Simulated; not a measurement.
# TaHgP4: from a guess to a relaxed structure

Where does this trial cell of TaHgP4 go when cell and atoms are let free?

Program: an electronic-structure code. Level of theory: DFT PBE, scalar-relativistic, plane waves, PAW. These are calculated values, not measurements.

2 further runs of the same task are left out: 1 that didn't finish, 1 set aside as unsound or not needed.

### Step 1. Starting point

Symmetry: Cmmm, No. 65, orthorhombic system. Conventional cell: a = 8.530 Å, b = 8.530 Å, c = 3.921 Å, α = 90.00°, β = 90.00°, γ = 90.00°. Ta (site symmetry mmm) has 6 P at 2.57 to 2.60 Å in its first shell of neighbours. Hg (site symmetry mmm) is surrounded by 6 P at 2.57 to 2.60 Å. P (site symmetry 2mm) is surrounded by 2 Ta at 2.57 Å and 1 Hg at 2.60 Å. P (site symmetry m2m) has 2 Hg at 2.57 Å and 1 Ta at 2.60 Å in its first shell of neighbours.

As a file:

```
CELL_PARAMETERS angstrom
4.26500 -4.26500 0.00000
4.26500 4.26500 0.00000
0.00000 0.00000 3.92055
ATOMIC_POSITIONS crystal
Ta 0.50000 0.50000 0.50000
Hg 0.00000 0.00000 0.00000
P 0.69500 0.30500 0.00000
P 0.30500 0.69500 0.00000
P 0.80500 0.80500 0.50000
P 0.19500 0.19500 0.50000
```

A structure generator made this guess: ordered mixture on the cation sites of rutile (Cmmm, No. 65). Its size is a rough estimate.

### Step 2. Probe: one point on a coarse mesh

input.yaml

```yaml
crystal:
  lattice:
    - [4.26499652, -4.26499652, 0.0]
    - [4.26499652, 4.26499652, 0.0]
    - [0.0, 0.0, 3.92055035]
  atoms:
    - { symbol: Ta, position: [0.5, 0.5, 0.5] }
    - { symbol: Hg, position: [0.0, 0.0, 0.0] }
    - { symbol: P, position: [0.695, 0.305, 0.0] }
    - { symbol: P, position: [0.305, 0.695, 0.0] }
    - { symbol: P, position: [0.805, 0.805, 0.5] }
    - { symbol: P, position: [0.195, 0.195, 0.5] }
basis:
  ecutwfc: 420
kpoints:
  mp_grid: { grid: [4, 4, 4] }
hamiltonian:
  xc: pbe
scf:
  occupations: { method: gaussian, width: 0.1 }
  lower_state_search: "off"
output:
  forces: true
  stress: true
  eigenvalues: true
```

Started as:

```
$ dft run input.yaml --threads 1 --pin off --max-ram 2560MiB --backend cpu --events-out ev --progress --plain --runs-dir out
```

What it wrote, cut to the lines that bear on the results:

```text
[...]
SCF converged after 7 iterations
Free energy (F): -26764.903251 eV
[...]
E sigma→0 (E₀):  -26764.891503 eV
Entropy (-TS):   -0.023497 eV (-3.916 meV/atom)
Fermi energy:    7.605404 eV
[...]
--- Forces (eV/Å), atoms counted from 1 ---
  atom   1  Ta     0.00000000     0.00000000     0.00000000
  atom   2  Hg    -0.00000000     0.00000000     0.00000000
  atom   3  P      0.00000000     1.56779199     0.00000000
  atom   4  P      0.00000000    -1.56779199     0.00000000
  atom   5  P     -1.88947440     0.00000000     0.00000000
  atom   6  P      1.88947440     0.00000000     0.00000000
[...]
--- Stress (GPa, compression-positive) ---
       -7.379847       0.000000       0.000000
        0.000000      -2.732382       0.000000
        0.000000       0.000000      -4.968842
  P = ⅓ Tr σ = -5.0270 GPa (-50.270 kbar)
--- Band table (eV; the first three rows and the last of 21) ---
[...]
```

Wall time 12 s (1 thread of AMD EPYC (Zen 3), shared host); peak memory 0.44 GiB.

Read-out: pressure -5.0 GPa, largest force 1.89 eV/Å, gap on this mesh none (metal). A guess like this is first relaxed loosely on the coarse mesh.

### Step 3. A loose first relaxation

input.yaml, as its differences from that of step 2:

```diff
@@ -25 +25,6 @@
   eigenvalues: true
+relax:
+  adjacent_minimum: "off"
+  f_tol: 0.04
+  max_steps: 70
+  cell: { stress_tol: 0.4 }
```

Started as:

```
$ dft run input.yaml --threads 1 --pin off --max-ram 2560MiB --backend cpu --events-out ev --progress --plain --runs-dir out
```

What it wrote:

```text
Warning: RAYON_NUM_THREADS=1 ignored (pool sized by the plan → 1); use --threads N
Engine: dft, x86_64-unknown-linux-gnu
Pseudopotentials: kind: paw
Pseudopotential: Ta, paw, valence charge 13, recommended cutoff 420 eV (normal), Ta.paw
Pseudopotential: Hg, paw, valence charge 20, recommended cutoff 420 eV (normal), Hg.paw
Pseudopotential: P, paw, valence charge 5, recommended cutoff 420 eV (normal), P.paw
Functional definition: PBE
  parameter kappa = 0.804
  parameter beta = 0.06672455060314922
  exchange = pbe_x(kappa = kappa, mu = beta*pi^2/3)
  correlation = pbe_c(beta = beta)
Crystal: 6 atoms, lattice volume = 142.631 Å³
Basis set: ecut = 420 eV, 2777 PW (Γ), exchange–correlation on 90×90×54 points (8 copies of the dense FFT grid, shifted against one another)
Bands: 33, of which v1, the nominal top of the filled ones, is band 27 counted from 1 (26 counted from 0)
Symmetry: 8 space group operations
Space group: Cmmm (ITA 65), of the structure as read, at distance tolerance 5.2e-5 Å
k-points: 21 of 64
Non-local potential: Ta, projectors of the file, l = 0: 3, l = 1: 2, l = 2: 2, l = 3: 1
Non-local potential: Hg, projectors of the file, l = 0: 3, l = 1: 2, l = 2: 2, l = 3: 1
Non-local potential: P, projectors of the file, l = 0: 2, l = 1: 2, l = 2: 2
PAW form: soft (Blöchl's): semilocal exchange-correlation on the pseudo side does not see the compensation charge
PAW one-centre angular grid: Ta, 590 points (default); XC on 64 Gauss nodes
PAW one-centre angular grid: Hg, 590 points (default); XC on 64 Gauss nodes
PAW one-centre angular grid: P, 110 points (default); XC on 64 Gauss nodes
Initial density: superposition of atomic densities (neutral atoms: chi_scale 0, normalization atom), corrected by the library's trained network
Initial wavefunctions: pseudopotential atomic-orbital guess
Functional: x = pbe(κ = 0.804, μ = 0.2195149727645171), c = pbe(β = 0.06672455060314922)
SCF iter   1: F=—  HF=-26764.935540 eV  |F-HF|=—  |Δ(HF+E_count)|=         —  Δρ=7.05e-3  dr2=1.95e-1  ethr=1.77e-3  ⟨swp⟩=9.5  Hψ=3571  notcnv=0
preconditioner: auto → Kerker (q_TF=auto, 2.313 Å⁻¹)  [metal: Δε(μ)=0.016 eV  Ē_g=7.105 eV  σ=0.100 eV  W_gap=0.09  n_scr=30 (ndim 8)  ℏωp=18.9 eV  f_vac=0.000  D(μ)=4.17/eV (n_scr^D=30)]
SCF iter   2: F=—  HF=-26764.915792 eV  |F-HF|=—  |Δ(HF+E_count)|=   1.97e-2  Δρ=4.07e-3  dr2=6.99e-2  ethr=3.68e-4  ⟨swp⟩=1.3  Hψ=870  notcnv=0
SCF iter   3: F=—  HF=-26764.903388 eV  |F-HF|=—  |Δ(HF+E_count)|=   1.24e-2  Δρ=7.74e-4  dr2=2.23e-3  ethr=1.32e-4  ⟨swp⟩=1.8  Hψ=769  notcnv=0
SCF iter   4: F=—  HF=-26764.903192 eV  |F-HF|=—  |Δ(HF+E_count)|=   1.97e-4  Δρ=2.52e-4  dr2=2.11e-4  ethr=4.20e-6  ⟨swp⟩=2.2  Hψ=1050  notcnv=0
SCF iter   5: F=—  HF=-26764.903230 eV  |F-HF|=—  |Δ(HF+E_count)|=   3.84e-5  Δρ=9.11e-5  dr2=2.41e-5  ethr=3.97e-7  ⟨swp⟩=2.1  Hψ=924  notcnv=0
SCF iter   6: F=—  HF=-26764.903250 eV  |F-HF|=—  |Δ(HF+E_count)|=   1.99e-5  Δρ=2.11e-5  dr2=1.24e-6  ethr=4.54e-8  ⟨swp⟩=2.0  Hψ=1063  notcnv=0
SCF iter   7: F=-26764.903251 eV  HF=-26764.903251 eV  |F-HF|=7.37e-8  |Δ(HF+E_count)|=   1.02e-6  Δρ=6.83e-6  dr2=9.64e-8  ethr=1.89e-10  ⟨swp⟩=8.5  Hψ=3775  notcnv=0
SCF 1 converged in 7 iterations: F = -26764.903251 eV  dr2 = 9.64e-8
relax step   1: F+E_penalty+E_count = -26764.90325100 eV  Δ(F+E_penalty+E_count) = +0.000e0 eV  max|allowed force component| = 1.889e0 eV/Å  Δτ_max = 0.0000 Å  P = -5.027 GPa  Ω = 142.631 Å³  (7 SCF iters, dr2 threshold 1.00e-7 eV, accepted)
Crystal: 6 atoms, lattice volume = 132.779 Å³
Basis set: ecut = 420 eV, 2607 PW (Γ), exchange–correlation on 90×90×54 points (8 copies of the dense FFT grid, shifted against one another)
Initial density: handed on by an earlier stage of this run
Initial wavefunctions: those handed on with the density
SCF iter   1: F=—  HF=-26765.723836 eV  |F-HF|=—  |Δ(HF+E_count)|=         —  Δρ=2.17e-2  dr2=2.03e0  ethr=3.10e-3  ⟨swp⟩=9.2  Hψ=3114  notcnv=0
preconditioner: auto → Resta (q_TF=auto, 2.341 Å⁻¹)  ε∞=8.3  [insulator: Δε(μ)=0.127 eV  Ē_g=7.243 eV  σ=0.100 eV  W_gap=0.58  n_scr=30 (ndim 8)  ℏωp=19.6 eV  f_vac=0.000  D(μ)=2.82/eV (n_scr^D=18)  ε∞_Penn≈8.3]
SCF iter   2: F=—  HF=-26765.465908 eV  |F-HF|=—  |Δ(HF+E_count)|=   2.58e-1  Δρ=1.01e-2  dr2=4.28e-1  ethr=3.10e-3  ⟨swp⟩=2.1  Hψ=927  notcnv=0  defer=12
preconditioner: auto → Kerker (q_TF=auto, 2.341 Å⁻¹)  [metal: Δε(μ)=0.088 eV  Ē_g=7.303 eV  σ=0.100 eV  W_gap=0.43  n_scr=30 (ndim 8)  ℏωp=19.6 eV  f_vac=0.000  D(μ)=2.59/eV (n_scr^D=10)]
SCF iter   3: F=—  HF=-26765.391622 eV  |F-HF|=—  |Δ(HF+E_count)|=   7.43e-2  Δρ=1.50e-3  dr2=4.33e-3  ethr=8.07e-4  ⟨swp⟩=3.0  Hψ=1025  notcnv=0  defer=19
SCF iter   4: F=—  HF=-26765.391663 eV  |F-HF|=—  |Δ(HF+E_count)|=   4.10e-5  Δρ=4.17e-4  dr2=3.97e-4  ethr=8.16e-6  ⟨swp⟩=2.1  Hψ=1104  notcnv=0  defer=19
SCF iter   5: F=—  HF=-26765.391733 eV  |F-HF|=—  |Δ(HF+E_count)|=   6.97e-5  Δρ=1.54e-4  dr2=7.23e-5  ethr=7.50e-7  ⟨swp⟩=2.6  Hψ=1104  notcnv=0  defer=20
SCF iter   6: F=—  HF=-26765.391751 eV  |F-HF|=—  |Δ(HF+E_count)|=   1.81e-5  Δρ=6.34e-5  dr2=8.24e-6  ethr=1.36e-7  ⟨swp⟩=2.1  Hψ=1010  notcnv=0  defer=20
SCF iter   7: F=—  HF=-26765.391754 eV  |F-HF|=—  |Δ(HF+E_count)|=   2.38e-6  Δρ=1.63e-5  dr2=6.10e-7  ethr=1.55e-8  ⟨swp⟩=2.0  Hψ=1183  notcnv=0  defer=20
SCF iter   8: F=-26765.391754 eV  HF=-26765.391754 eV  |F-HF|=5.96e-9  |Δ(HF+E_count)|=   1.63e-7  Δρ=4.58e-6  dr2=4.90e-8  ethr=1.13e-9  ⟨swp⟩=11.3  Hψ=3006  notcnv=0
SCF 2 converged in 8 iterations: F = -26765.391754 eV  dr2 = 4.90e-8
relax step   2: F+E_penalty+E_count = -26765.39175370 eV  Δ(F+E_penalty+E_count) = -4.885e-1 eV  max|allowed force component| = 1.097e0 eV/Å  Δτ_max = 0.1969 Å  P = +4.650 GPa  Ω = 132.779 Å³  energy of the carried Pulay correction = +1.657e-3 eV  (8 SCF iters, dr2 threshold 6.00e-7 eV, accepted)
Crystal: 6 atoms, lattice volume = 140.203 Å³
Basis set: ecut = 420 eV, 2757 PW (Γ), exchange–correlation on 90×90×54 points (8 copies of the dense FFT grid, shifted against one another)
iter 1 solved again at ethr=9.92e-4 eV; its pass at ethr=3.10e-3 eV (dr2=5.26e-1 eV) is discarded
SCF iter   1: F=—  HF=-26765.601651 eV  |F-HF|=—  |Δ(HF+E_count)|=         —  Δρ=9.41e-3  dr2=5.31e-1  ethr=9.92e-4  ⟨swp⟩=1.6  Hψ=3753  notcnv=0
preconditioner: auto → Kerker (q_TF=auto, 2.320 Å⁻¹)  [metal: Δε(μ)=0.041 eV  Ē_g=7.243 eV  σ=0.100 eV  W_gap=0.23  n_scr=30 (ndim 8)  ℏωp=19.1 eV  f_vac=0.004  D(μ)=3.46/eV (n_scr^D=22)]
SCF iter   2: F=—  HF=-26765.540590 eV  |F-HF|=—  |Δ(HF+E_count)|=   6.11e-2  Δρ=4.74e-3  dr2=1.52e-1  ethr=9.92e-4  ⟨swp⟩=2.2  Hψ=831  notcnv=0
SCF iter   3: F=—  HF=-26765.515078 eV  |F-HF|=—  |Δ(HF+E_count)|=   2.55e-2  Δρ=7.59e-4  dr2=1.62e-3  ethr=2.87e-4  ⟨swp⟩=2.2  Hψ=979  notcnv=0
SCF iter   4: F=—  HF=-26765.514971 eV  |F-HF|=—  |Δ(HF+E_count)|=   1.07e-4  Δρ=2.38e-4  dr2=2.88e-4  ethr=3.06e-6  ⟨swp⟩=2.2  Hψ=1060  notcnv=0
SCF iter   5: F=—  HF=-26765.514991 eV  |F-HF|=—  |Δ(HF+E_count)|=   2.01e-5  Δρ=9.47e-5  dr2=1.97e-5  ethr=5.43e-7  ⟨swp⟩=2.0  Hψ=867  notcnv=0
SCF iter   6: F=—  HF=-26765.514997 eV  |F-HF|=—  |Δ(HF+E_count)|=   5.90e-6  Δρ=2.55e-5  dr2=1.85e-6  ethr=3.72e-8  ⟨swp⟩=2.8  Hψ=1317  notcnv=0
SCF iter   7: F=-26765.514997 eV  HF=-26765.514997 eV  |F-HF|=4.76e-8  |Δ(HF+E_count)|=   7.62e-7  Δρ=9.19e-6  dr2=2.76e-7  ethr=1.13e-9  ⟨swp⟩=9.7  Hψ=3127  notcnv=0
SCF 3 converged in 7 iterations: F = -26765.514997 eV  dr2 = 2.76e-7
relax step   3: F+E_penalty+E_count = -26765.51499735 eV  Δ(F+E_penalty+E_count) = -1.232e-1 eV  max|allowed force component| = 2.617e-1 eV/Å  Δτ_max = 0.0546 Å  P = -1.066 GPa  Ω = 140.203 Å³  energy of the carried Pulay correction = +3.975e-4 eV  (7 SCF iters, dr2 threshold 6.00e-7 eV, accepted)
[... 11 lines left out ...]
relax step   4: F+E_penalty+E_count = -26765.53099714 eV  Δ(F+E_penalty+E_count) = -1.600e-2 eV  max|allowed force component| = 5.002e-2 eV/Å  Δτ_max = 0.0064 Å  P = -0.097 GPa  Ω = 139.259 Å³  energy of the carried Pulay correction = +5.540e-4 eV  (6 SCF iters, dr2 threshold 6.00e-7 eV, accepted)
[... 11 lines left out ...]
relax step   5: F+E_penalty+E_count = -26765.53631331 eV  Δ(F+E_penalty+E_count) = -5.316e-3 eV  max|allowed force component| = 7.245e-2 eV/Å  Δτ_max = 0.0132 Å  P = +0.185 GPa  Ω = 139.831 Å³  energy of the carried Pulay correction = +4.590e-4 eV  (6 SCF iters, dr2 threshold 4.24e-7 eV, accepted)
[... 11 lines left out ...]
relax step   6: F+E_penalty+E_count = -26765.55679972 eV  Δ(F+E_penalty+E_count) = -2.049e-2 eV  max|allowed force component| = 1.659e-1 eV/Å  Δτ_max = 0.0807 Å  P = +0.825 GPa  Ω = 143.534 Å³  energy of the carried Pulay correction = -1.462e-4 eV  (6 SCF iters, dr2 threshold 5.52e-7 eV, accepted)
[... 12 lines left out ...]
relax step   7: F+E_penalty+E_count = -26765.56040075 eV  Δ(F+E_penalty+E_count) = -3.601e-3 eV  max|allowed force component| = 1.197e-1 eV/Å  Δτ_max = 0.0125 Å  P = -0.024 GPa  Ω = 143.827 Å³  energy of the carried Pulay correction = -1.933e-4 eV  (6 SCF iters, dr2 threshold 6.00e-7 eV, accepted)
[... 10 lines left out ...]
relax step   8: F+E_penalty+E_count = -26765.56197168 eV  Δ(F+E_penalty+E_count) = -1.571e-3 eV  max|allowed force component| = 1.329e-2 eV/Å  Δτ_max = 0.0101 Å  P = -0.057 GPa  Ω = 144.605 Å³  energy of the carried Pulay correction = -3.183e-4 eV  (5 SCF iters, dr2 threshold 6.00e-7 eV, accepted)
Initial wavefunctions: pseudopotential atomic-orbital guess (no wavefunctions were taken with the density)
iter 1 solved again at ethr=3.32e-7 eV; its pass at ethr=3.10e-3 eV (dr2=1.76e-4 eV) is discarded
SCF iter   1: F=—  HF=-26765.562586 eV  |F-HF|=—  |Δ(HF+E_count)|=         —  Δρ=2.13e-4  dr2=2.76e-6  ethr=3.32e-7  ⟨swp⟩=4.0  Hψ=5269  notcnv=0
preconditioner: auto → LDOS  [metal: Δε(μ)=0.036 eV  Ē_g=7.152 eV  σ=0.100 eV  W_gap=0.20  n_scr=34 (ndim 8)  ℏωp=18.8 eV  f_vac=0.011  D(μ)=4.67/eV (n_scr^D=38)  β→1.0]
SCF iter   2: F=—  HF=-26765.563502 eV  |F-HF|=—  |Δ(HF+E_count)|=   9.16e-4  Δρ=8.79e-6  dr2=7.54e-8  ethr=5.22e-9  ⟨swp⟩=2.8  Hψ=1219  notcnv=0
SCF iter   3: F=—  HF=-26765.563502 eV  |F-HF|=—  |Δ(HF+E_count)|=   1.08e-9  Δρ=2.88e-6  dr2=2.09e-8  ethr=7.25e-12  ⟨swp⟩=10.3  Hψ=3778  notcnv=0
SCF iter   4: F=-26765.563502 eV  HF=-26765.563502 eV  |F-HF|=8.37e-11  |Δ(HF+E_count)|=   4.72e-9  Δρ=9.45e-7  dr2=1.03e-9  ethr=7.25e-12  ⟨swp⟩=3.9  Hψ=2711  notcnv=0
SCF 9 converged in 4 iterations: F = -26765.563502 eV  dr2 = 1.03e-9
relax step   9: F+E_penalty+E_count = -26765.56350158 eV  Δ(F+E_penalty+E_count) = -1.530e-3 eV  max|allowed force component| = 1.305e-2 eV/Å  Δτ_max = 0.0000 Å  P = -0.036 GPa  Ω = 144.605 Å³  stress off target by 8.31e-2 GPa  SCF on the basis re-selected at this cell (its energy is not comparable with the rows above)  (4 SCF iters)
basis re-selected at this cell: Δ(F+E_penalty+E_count) = -1.530e-3 eV, ΔP = +0.020 GPa vs the last step (what re-selecting the basis moved, of the pressure what is left beyond the Pulay correction that the steps carried, after the strain that the cell walked since its last selection, with what the two solves' SCF thresholds leave and, on support functions, any second-order correction that the steps lacked; it is no measure of the basis error at this ecutwfc). This SCF's stress stands 8.31e-2 GPa from its target on what of the cell is left free (relax.cell.stress_tol is 4.00e-1 GPa) and its largest allowed force component is 1.30e-2 eV/Å (relax.f_tol is 4.00e-2 eV/Å): within both
SCF converged after 4 iterations
Free energy (F): -26765.563502 eV
Harris-Foulkes:  -26765.563502 eV  (|F-HF|=8.37e-11)
Internal energy: -26765.540180 eV  (E = F + TS)
E sigma→0 (E₀):  -26765.551841 eV
Entropy (-TS):   -0.023322 eV (-3.887 meV/atom)
Fermi energy:    7.313042 eV
--- Per-component energies (eV) ---
  E_band       = -759.458915
  E_kinetic    = 1238.734109
  E_local      = -5331.643890  (includes V_loc(G=0)·N_el)
  E_nonlocal   = 221.482996
  E_hartree    = 2197.629254
  E_xc         = -678.659882
  E_vxc        = -701.207674  (∫ρ·V_xc dr)
  E_paw        = -20616.964852  (= ΣΔE_a)
  E_vpaw       = -582.082689  (= ΣTr[D̂ρ^β])
  E_aug_tail   = 0.001085  (compensation charges beyond the density's cutoff)
  E_ewald      = -3796.119001
  E_smearing   = -0.023322  (= −TS)
  E_closure    = 0.000000  (closes the sum)
  Σ components = -26765.563502   (vs F -26765.563502, Δ=0.00e0)
--- Forces (eV/Å), atoms counted from 1 ---
  atom   1  Ta    -0.00000000     0.00000000     0.00000000
  atom   2  Hg     0.00000000     0.00000000    -0.00000000
  atom   3  P     -0.00000000    -0.00167715     0.00000000
  atom   4  P      0.00000000     0.00167715    -0.00000000
  atom   5  P      0.01304600     0.00000000    -0.00000000
  atom   6  P     -0.01304600     0.00000000     0.00000000
  max |Σ_I F_I| component: 3.47e-18 eV/Å
--- Stress (GPa, compression-positive) ---
       -0.047247      -0.000000      -0.000000
       -0.000000       0.021272       0.000000
       -0.000000       0.000000      -0.083147
  P = ⅓ Tr σ = -0.0364 GPa (-0.364 kbar)
--- Band table (eV; the first three rows and the last of 21) ---
  k-point 0: bands = ["-107.7788", "-60.4123", "-56.2590", "-56.2117", "-56.1389", "-27.0383", "-26.9937", "-26.9539", "-4.4172", "-2.8893", "-2.1037", "-1.6379", "-0.3181", "-0.0797", "0.3853", "0.5255", "0.5333", "1.9785", "4.0462", "4.2779", "4.3092", "5.1810", "5.2580", "5.9959", "6.8398", "7.8734", "8.2322", "8.4415", "8.5632", "8.8767", "9.9283", "10.3372", "10.7631"]
  k-point 1: bands = ["-107.7788", "-60.4119", "-56.2597", "-56.2117", "-56.1389", "-27.0342", "-27.0238", "-26.9519", "-3.8343", "-2.4703", "-2.4591", "-1.8419", "0.1862", "0.3848", "0.4156", "0.4434", "0.4462", "1.8323", "4.4162", "4.4760", "4.4975", "4.7211", "4.7351", "5.4603", "5.8078", "6.0241", "7.9789", "8.1028", "8.9638", "9.1320", "9.6859", "10.0540", "11.0090"]
  k-point 2: bands = ["-107.7788", "-60.4115", "-56.2605", "-56.2116", "-56.1388", "-27.0536", "-27.0302", "-26.9499", "-2.7436", "-2.7114", "-2.3852", "-2.0370", "0.0459", "0.2495", "0.5016", "0.5416", "1.3739", "2.3676", "2.8785", "3.3840", "3.6841", "5.3458", "5.4895", "5.6905", "5.7631", "6.4591", "6.5502", "7.2764", "8.0943", "8.6892", "9.7083", "10.3469", "10.7639"]
  k-point 20: bands = ["-107.7788", "-60.4115", "-56.2605", "-56.2116", "-56.1388", "-27.0536", "-27.0302", "-26.9499", "-2.7600", "-2.6262", "-2.2148", "-2.1563", "0.1749", "0.2242", "0.4939", "0.5238", "1.3189", "1.8559", "2.4006", "2.9499", "4.1784", "4.6464", "5.6536", "6.0607", "6.5728", "7.0116", "7.5374", "8.0249", "8.2246", "8.7757", "9.4303", "9.5631", "10.1507"]
--- Relaxed structure (8 steps of the walk, 8 accepted, 1 SCFs on fresh bases) ---
  F+E_penalty+E_count = -26765.56350158 eV   max|allowed force component| = 1.305e-2 eV/Å   (the final SCF, on the basis selected at the relaxed cell)
  cell:  # Å, volume = 144.6055 Å³
    - [4.137078275219906, -4.5554053967612855, 0.0]
    - [4.137078275219906, 4.5554053967612855, 0.0]
    - [0.0, 0.0, 3.8364888142128315]
  atoms:
    - { symbol: Ta, position: [0.5, 0.5, 0.5000000000000001] }
    - { symbol: Hg, position: [8.685487562036252e-20, 7.308520021713461e-19, 0.0] }
    - { symbol: P, position: [0.6692371151980314, 0.3307628848019686, 0.0] }
    - { symbol: P, position: [0.3307628848019686, 0.6692371151980314, 0.0] }
    - { symbol: P, position: [0.7919872972592382, 0.7919872972592382, 0.5000000000000001] }
    - { symbol: P, position: [0.20801270274076183, 0.20801270274076183, 0.5000000000000001] }
```

It took 2 min on 1 thread of AMD EPYC (Zen 3), shared host; peak memory 0.47 GiB.

Step by step:

| step | energy from step 1 (eV/cell) | largest force component (eV/Å) | pressure (GPa) | volume (Å³) |
| --- | --- | --- | --- | --- |
| 1 | 0.0000 | 1.8895 | -5.03 | 142.63 |
| 2 | -0.4885 | 1.0970 | 4.65 | 132.78 |
| 3 | -0.6117 | 0.2617 | -1.07 | 140.20 |
| 4 | -0.6277 | 0.0500 | -0.10 | 139.26 |
| 5 | -0.6331 | 0.0725 | 0.18 | 139.83 |
| 6 | -0.6535 | 0.1659 | 0.83 | 143.53 |
| 7 | -0.6571 | 0.1197 | -0.02 | 143.83 |
| 8 | -0.6587 | 0.0133 | -0.06 | 144.61 |
| 9 | -0.6603 | 0.0130 | -0.04 | 144.61 |

Step 1 is the start. Step 9 repeats the geometry before it on a plane-wave basis chosen anew for that cell, so its energy need not be comparable with the rows above.

Lengths and angles in the start's conventional setting:

|  | before | after | change |
| --- | --- | --- | --- |
| a (Å) | 8.530 | 9.111 | +6.8 % |
| b (Å) | 8.530 | 8.274 | -3.0 % |
| c (Å) | 3.921 | 3.836 | -2.1 % |
| volume (Å³/atom) | 23.77 | 24.10 | +1.4 % |
| shortest distance (Å) | 2.571 | 2.416 | -6.0 % |
| space group (0.01 Å) | Cmmm | Cmmm | same |

Forces and stress were held to the start's 8 operations: a distortion of lower symmetry was not tested.

[end of part 1 of 2]
